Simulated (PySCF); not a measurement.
# C3H3BN2 (SMILES CB(C#N)C#N): levels of theory compared

We compute a comparison of 4 runs (HF/def2-SVP, B3LYP/6-31G*, PBE0/def2-SVP, PBE/6-311G**) of C3H3BN2. 

The calculation is run with PySCF 2.14.0.

## 1. The molecule

C3H3BN2: 9 atoms, total charge 0, spin state singlet. As SMILES, `CB(C#N)C#N`. The coordinates come from a PBE0-D4/def2-TZVP relaxation.

Bond lengths: C1–B2 1.544 Å, B2–C3 1.532 Å, C3–N4 1.152 Å, B2–C5 1.532 Å, C5–N6 1.152 Å, C1–H7 1.102 Å, C1–H8 1.090 Å, C1–H9 1.090 Å. Some angles: C1–B2–C3 121.5°, C1–B2–C5 121.5°, C3–B2–C5 116.9°, B2–C3–N4 178.2°, B2–C5–N6 178.3°, B2–C1–H7 105.6°, B2–C1–H8 113.4°, B2–C1–H9 113.5°, H7–C1–H8 106.3°, H7–C1–H9 106.4°.

## 2. Energy and gradient at HF/def2-SVP (run 1)

The input, run.py:

```python
from pyscf import gto, scf

system = gto.M(
    atom='''
C     -0.394000    -0.580900     0.985200
B      0.161500     0.158400    -0.251000
C      0.828000    -0.599000    -1.404100
N      1.327400    -1.198500    -2.252300
C      0.022200     1.676300    -0.406500
N     -0.094800     2.819700    -0.490600
H     -1.433900    -0.843700     0.730200
H      0.116700    -1.521300     1.194100
H     -0.444700     0.042800     1.878000
''',
    max_memory=1860,
    basis='def2-svp',
    verbose=4,
)

myscf = scf.RHF(system)
myscf.conv_tol = 1e-10
myscf.kernel()
if not myscf.converged:
    myscf = myscf.newton().run(myscf.mo_coeff, myscf.mo_occ)

e_tot = myscf.e_tot
print('E(%s) = %.9f' % ('HF', e_tot))
grad = myscf.nuc_grad_method().kernel()
myscf.analyze()
```

On the command line:

```console
OMP_NUM_THREADS=1 python run.py
```

What it wrote:

```text
PySCF version 2.14.0

[... 86 lines left out ...]
DFT Exchange-Correlation Energy =      -33.574988698878030
[... 10 lines left out ...]
MO #9   energy= -1.00495622260275  occ= 2
[... 8 lines left out ...]
MO #18  energy= -0.498157056781508 occ= 2
[... 8 lines left out ...]
MO #27  energy= 0.230282560749358  occ= 0
[... 8 lines left out ...]
MO #36  energy= 0.623205833142752  occ= 0
[... 8 lines left out ...]
MO #45  energy= 0.861124463460626  occ= 0
[... 8 lines left out ...]
MO #54  energy= 1.11032635128916   occ= 0
[... 8 lines left out ...]
MO #63  energy= 1.57828281289738   occ= 0
[... 8 lines left out ...]
MO #72  energy= 1.94224934466057   occ= 0
[... 8 lines left out ...]
MO #81  energy= 2.41245378432006   occ= 0
[... 8 lines left out ...]
MO #90  energy= 3.09055373043152   occ= 0
[... 8 lines left out ...]
MO #99  energy= 3.84000388560049   occ= 0
[... 72 lines left out ...]
pop of  5 N 1s            1.99997
pop of  5 N 2s            1.54090
pop of  5 N 3s            0.01663
pop of  5 N 2px           0.98217
pop of  5 N 2py           1.50581
pop of  5 N 2pz           1.08119
pop of  5 N 3px           0.00011
pop of  5 N 3py           0.00354
pop of  5 N 3pz           0.00019
pop of  5 N 3dxy          0.00351
pop of  5 N 3dyz          0.00364
pop of  5 N 3dz^2         0.00205
pop of  5 N 3dxz          0.00005
pop of  5 N 3dx2-y2       0.00608
pop of  6 H 1s            0.86144
pop of  6 H 2s            0.00790
pop of  6 H 2px           0.00158
pop of  6 H 2py           0.00021
pop of  6 H 2pz           0.00007
pop of  7 H 1s            0.87611
pop of  7 H 2s            0.00863
pop of  7 H 2px           0.00033
pop of  7 H 2py           0.00135
pop of  7 H 2pz           0.00013
pop of  8 H 1s            0.87626
pop of  8 H 2s            0.00864
pop of  8 H 2px           0.00005
pop of  8 H 2py           0.00047
pop of  8 H 2pz           0.00129
 ** Mulliken atomic charges  **
charge of    0C =     -0.37123
charge of    1B =      0.28128
charge of    2C =      0.01305
charge of    3N =     -0.14586
charge of    4C =      0.01307
charge of    5N =     -0.14584
charge of    6H =      0.12880
charge of    7H =      0.11345
charge of    8H =      0.11329
Dipole moment(X, Y, Z, Debye): -1.33808, -1.77003,  2.95282
```

Wall time 16 s (1 thread of Intel Xeon at 2.70GHz, shared host); peak memory 0.21 GiB.

## 3. Energy and forces at B3LYP/6-31G(d) (Cartesian functions) (run 2)

The input, run.py:

```python
from pyscf import gto, dft

mol = gto.Mole()
mol.atom = '''
C   -0.394000  -0.580900   0.985200
B    0.161500   0.158400  -0.251000
C    0.828000  -0.599000  -1.404100
N    1.327400  -1.198500  -2.252300
C    0.022200   1.676300  -0.406500
N   -0.094800   2.819700  -0.490600
H   -1.433900  -0.843700   0.730200
H    0.116700  -1.521300   1.194100
H   -0.444700   0.042800   1.878000
'''
mol.cart = True
mol.basis = '6-31g*'
mol.spin = 0
mol.max_memory = 1860
mol.charge = 0
mol.verbose = 4
mol.build()

mf = dft.RKS(mol)
mf.xc = 'b3lyp'
mf.grids.level = 5
mf.conv_tol = 1e-10
mf.kernel()
if not mf.converged:
    mf = mf.newton().run(mf.mo_coeff, mf.mo_occ)

e_tot = mf.e_tot
print('Final energy', e_tot)
grad = mf.nuc_grad_method().kernel()
mf.analyze()
```

On the command line:

```console
OMP_NUM_THREADS=1 python run.py
```

What it wrote:

```text
PySCF version 2.14.0

[... 97 lines left out ...]
One-electron Energy =                 -651.819440651812101
[... 10 lines left out ...]
MO #6   energy= -6.84443149058718  occ= 2
[... 8 lines left out ...]
MO #15  energy= -0.39181412432979  occ= 2
[... 8 lines left out ...]
MO #24  energy= 0.0352060479241869 occ= 0
[... 8 lines left out ...]
MO #33  energy= 0.351778447615748  occ= 0
[... 8 lines left out ...]
MO #42  energy= 0.651851511257344  occ= 0
[... 8 lines left out ...]
MO #51  energy= 0.870393243023298  occ= 0
[... 8 lines left out ...]
MO #60  energy= 1.3261287977788    occ= 0
[... 8 lines left out ...]
MO #69  energy= 1.66248452571443   occ= 0
[... 8 lines left out ...]
MO #78  energy= 2.01845814706312   occ= 0
[... 8 lines left out ...]
MO #87  energy= 2.73887684964737   occ= 0
[... 8 lines left out ...]
MO #96  energy= 4.4858480717656    occ= 0
[... 69 lines left out ...]
pop of  4  C 3py          0.02151
pop of  4  C 3pz          0.00274
pop of  4  C 3dxx         0.00137
pop of  4  C 3dxy         0.00128
pop of  4  C 3dxz         0.00003
pop of  4  C 3dyy         0.00051
pop of  4  C 3dyz         0.00159
pop of  4  C 3dzz         0.00142
pop of  5  N 1s           1.99991
pop of  5  N 2s           1.56820
pop of  5  N 3s           0.01540
pop of  5  N 2px          0.98315
pop of  5  N 2py          1.47637
pop of  5  N 2pz          1.06574
pop of  5  N 3px          0.00041
pop of  5  N 3py          0.00359
pop of  5  N 3pz          0.00032
pop of  5  N 3dxx         0.00249
pop of  5  N 3dxy         0.00281
pop of  5  N 3dxz         0.00004
pop of  5  N 3dyy         0.00336
pop of  5  N 3dyz         0.00283
pop of  5  N 3dzz         0.00253
pop of  6  H 1s           0.84132
pop of  6  H 2s           0.00767
pop of  7  H 1s           0.85840
pop of  7  H 2s           0.00809
pop of  8  H 1s           0.85857
pop of  8  H 2s           0.00809
 ** Mulliken atomic charges  **
charge of    0C =     -0.39597
charge of    1B =      0.17738
charge of    2C =      0.02794
charge of    3N =     -0.12763
charge of    4C =      0.02758
charge of    5N =     -0.12714
charge of    6H =      0.15101
charge of    7H =      0.13351
charge of    8H =      0.13334
Dipole moment(X, Y, Z, Debye): -1.30953, -1.68107,  2.77224
```

It took 50 s on 1 thread of Intel Xeon at 2.70GHz, shared host; peak memory 0.98 GiB.

Run 3 isn't shown in full; the table further down has it.

## 4. Energy and forces at PBE/6-311G(d,p) (run 4)

The input, calc.py:

```python
from pyscf import gto, dft

molecule = gto.M(
    atom=[
    ('C', (-0.394000, -0.580900, 0.985200)),
    ('B', (0.161500, 0.158400, -0.251000)),
    ('C', (0.828000, -0.599000, -1.404100)),
    ('N', (1.327400, -1.198500, -2.252300)),
    ('C', (0.022200, 1.676300, -0.406500)),
    ('N', (-0.094800, 2.819700, -0.490600)),
    ('H', (-1.433900, -0.843700, 0.730200)),
    ('H', (0.116700, -1.521300, 1.194100)),
    ('H', (-0.444700, 0.042800, 1.878000)),
],
    charge=0,
    basis='6-311g**',
    spin=0,
    max_memory=1860,
    verbose=4,
)

mf = dft.RKS(molecule, xc='pbe')
mf.grids.level = 5
mf.conv_tol = 1e-10
mf.kernel()
if not mf.converged:
    mf = mf.newton().run(mf.mo_coeff, mf.mo_occ)

energy = mf.e_tot
print('E(%s) = %.9f' % ('PBE', energy))
grad = mf.nuc_grad_method().kernel()
dip = mf.dip_moment()
pop, q = mf.mulliken_pop()
```

On the command line:

```console
OMP_NUM_THREADS=1 python calc.py
```

What it wrote:

```text
PySCF version 2.14.0

[... 84 lines left out ...]
converged SCF energy = -250.206031681031
[... 13 lines left out ...]
Dipole moment(X, Y, Z, Debye): -1.30756, -1.67735,  2.76525
[... 97 lines left out ...]
pop of  5 N 2pz           0.21522
pop of  5 N 3px           0.44630
pop of  5 N 3py           0.64063
pop of  5 N 3pz           0.47906
pop of  5 N 4px           0.32684
pop of  5 N 4py           0.39456
pop of  5 N 4pz           0.35466
pop of  5 N 3dxy          0.01077
pop of  5 N 3dyz          0.01077
pop of  5 N 3dz^2         0.00323
pop of  5 N 3dxz          0.00017
pop of  5 N 3dx2-y2       0.00942
pop of  6 H 1s            0.26163
pop of  6 H 2s            0.45525
pop of  6 H 3s            0.09579
pop of  6 H 2px           0.01220
pop of  6 H 2py           0.00663
pop of  6 H 2pz           0.00682
pop of  7 H 1s            0.27038
pop of  7 H 2s            0.45038
pop of  7 H 3s            0.09928
pop of  7 H 2px           0.00726
pop of  7 H 2py           0.01102
pop of  7 H 2pz           0.00617
pop of  8 H 1s            0.27045
pop of  8 H 2s            0.45038
pop of  8 H 3s            0.09928
pop of  8 H 2px           0.00568
pop of  8 H 2py           0.00784
pop of  8 H 2pz           0.01092
 ** Mulliken atomic charges  **
charge of    0C =     -0.48783
charge of    1B =      0.49321
charge of    2C =     -0.04559
charge of    3N =     -0.19341
charge of    4C =     -0.04560
charge of    5N =     -0.19342
charge of    6H =      0.16167
charge of    7H =      0.15551
charge of    8H =      0.15546
```

It took 72 s on 1 thread of Intel Xeon at 2.70GHz, shared host; peak memory 1.4 GiB.

## 5. All runs side by side

| run | level | Cartesian functions | integration grid | energy (Eh) | dipole moment (D) | HOMO energy (eV) | LUMO energy (eV) | wall time |
| --- | --- | --- | --- | --- | --- | --- | --- | --- |
| 1 | HF/def2-SVP | no | – | -248.748598 | 3.69 | -13.52 | -0.03 | 16 s |
| 2 | B3LYP/6-31G* (Cartesian functions) | yes | 5 | -250.466980 | 3.50 | -9.67 | -3.67 | 50 s |
| 3 | PBE0/def2-SVP | no | 5 | -249.965614 | 3.57 | -10.14 | -3.66 | 57 s |
| 4 | PBE/6-311G** | no | 5 | -250.206032 | 3.49 | -8.69 | -4.56 | 72 s |

## 6. Summary of results

| quantity | value |
| --- | --- |
| run 4: total energy | -250.20603 Eh |
| run 4: dipole moment | 3.49 D |
| run 4: HOMO energy | -8.69 eV |
| run 4: LUMO energy | -4.56 eV |
| run 4: HOMO–LUMO gap | 4.13 eV |
| run 4: largest force on an atom | 1.984 eV/Å |

**Reading.** The dipole moment (its size) runs from 3.49 D (PBE/6-311G**) to 3.69 D (HF/def2-SVP). The two ends differ in method and basis. The HOMO–LUMO gap runs from 4.13 eV (PBE/6-311G**) to 13.49 eV (HF/def2-SVP). Totals of different functionals can't be ranked against each other. All runs together took 3.3 min, the longest 72 s.
